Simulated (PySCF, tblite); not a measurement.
**C3H13GeNSi: geometry, infrared bands and NMR shifts**

What infrared bands and NMR shifts should C3H13GeNSi (`CC[Si@H](C)[GeH2][NH2]`) show?

Programs: tblite 0.8.0 and PySCF 2.14.0, with density-fitted response routines of our own. Each step states its level of theory. These are calculated values for one molecule in the gas phase, unless marked as measured. Atoms count from 0, in the outputs and in this text.

## Step 1: The starting structure

19 atoms, charge 0, multiplicity 1; geometry from: force field or distance geometry start.

Bonds of the start (Å): C0–C1 1.52, C1–Si2 1.87, Si2–C3 1.85, Si2–Ge4 2.31, Ge4–N5 1.84, C0–H6 1.11, C0–H7 1.11, C0–H8 1.10, C1–H9 1.11, C1–H10 1.13, Si2–H11 1.47, C3–H12 1.13, C3–H13 1.09, C3–H14 1.11, Ge4–H15 1.57, Ge4–H16 1.53, N5–H17 1.03, N5–H18 1.04.

## Step 2: Relaxing the molecule with GFN2-xTB

What the job is given:

```
{"job": {"kind": "relax", "xc": "GFN2-xTB", "basis": "xTB"}, "charge": 0, "multiplicity": 1}
C     -0.855400     2.154300     0.424800
C     -1.544200     0.822300     0.190900
Si    -0.373200    -0.444600    -0.519500
C     -1.214900    -2.079500    -0.746900
Ge     1.555600    -0.633300     0.737200
N      2.914500     0.244400    -0.145400
H     -1.600200     2.975400     0.369400
H     -0.126400     2.343200    -0.393700
H     -0.281600     2.136200     1.362900
H     -2.395500     0.958400    -0.500600
H     -1.897700     0.454800     1.194900
H      0.017200     0.024000    -1.855200
H     -1.395300    -2.546000     0.267900
H     -2.178900    -2.011000    -1.257300
H     -0.543100    -2.700500    -1.375400
H      1.337800     0.096600     2.104800
H      1.816800    -2.117000     1.010300
H      2.903100     0.172600    -1.172600
H      3.851700     0.159100     0.296100
```

Run with:

```bash
$ OMP_NUM_THREADS=1 python probes_run.py task.json out
```

The driver reads the jobs from task.json and runs them one after another.

**Question.** This job is followed by: GFN2-xTB harmonic vibrations, gas phase; GIAO PBE0/pcSseg-1 NMR shielding, non-relativistic, gas phase. Predict these results of the whole session: strongest single infrared mode (GFN2-xTB); zero-point energy (GFN2-xTB); ¹³C shifts against TMS (PBE0/pcSseg-1); ¹H shifts against TMS (PBE0/pcSseg-1, means over atoms taken as alike); ²⁹Si shifts against TMS (PBE0/pcSseg-1); ⁷³Ge shifts against GeMe4 (PBE0/pcSseg-1); ¹⁵N shifts against NH3 (PBE0/pcSseg-1).

As calculated:

| quantity | value |
| --- | --- |
| strongest single infrared mode (GFN2-xTB) | 1734 cm⁻¹, 605 km/mol |
| zero-point energy (GFN2-xTB) | 93.5 kcal/mol |
| ¹³C shifts against TMS (PBE0/pcSseg-1) | 12.2, 10.0, -4.2 ppm |
| ¹H shifts against TMS (PBE0/pcSseg-1, means over atoms taken as alike) | 5.09, 4.67, 4.25, 1.35, 1.04, 0.71, 0.21, -0.68 ppm |
| ²⁹Si shifts against TMS (PBE0/pcSseg-1) | -29.2 ppm |
| ⁷³Ge shifts against GeMe4 (PBE0/pcSseg-1) | -146 ppm |
| ¹⁵N shifts against NH3 (PBE0/pcSseg-1) | -7.2 ppm |

**Reading.** The optimisation took 105 steps and gained 0.456 eV; among the close pairs (by a distance rule), Ge4–H15 changed most, from 1.565 to 1.515 Å. No mode is imaginary among the 51: a minimum at this level. The strongest single mode, at 1734 cm⁻¹, moves mainly H16. Unscaled tight-binding wavenumbers are off by several per cent, some by more. Its intensities can rank the bands wrongly. At PBE0/pcSseg-1: The largest span, 322 ppm, is at Ge4, where the paramagnetic term is -1282 ppm. Spin-orbit coupling is left out, which matters for shieldings and couplings at and beside the heavy atoms.

Wall time with 19 atoms in the input: PBE0/pcSseg-1 NMR shielding in PySCF, 63 s, on one thread of Arm Neoverse N1. Time covers all that its run computed. The hosts were shared with other jobs, which can slow a run.
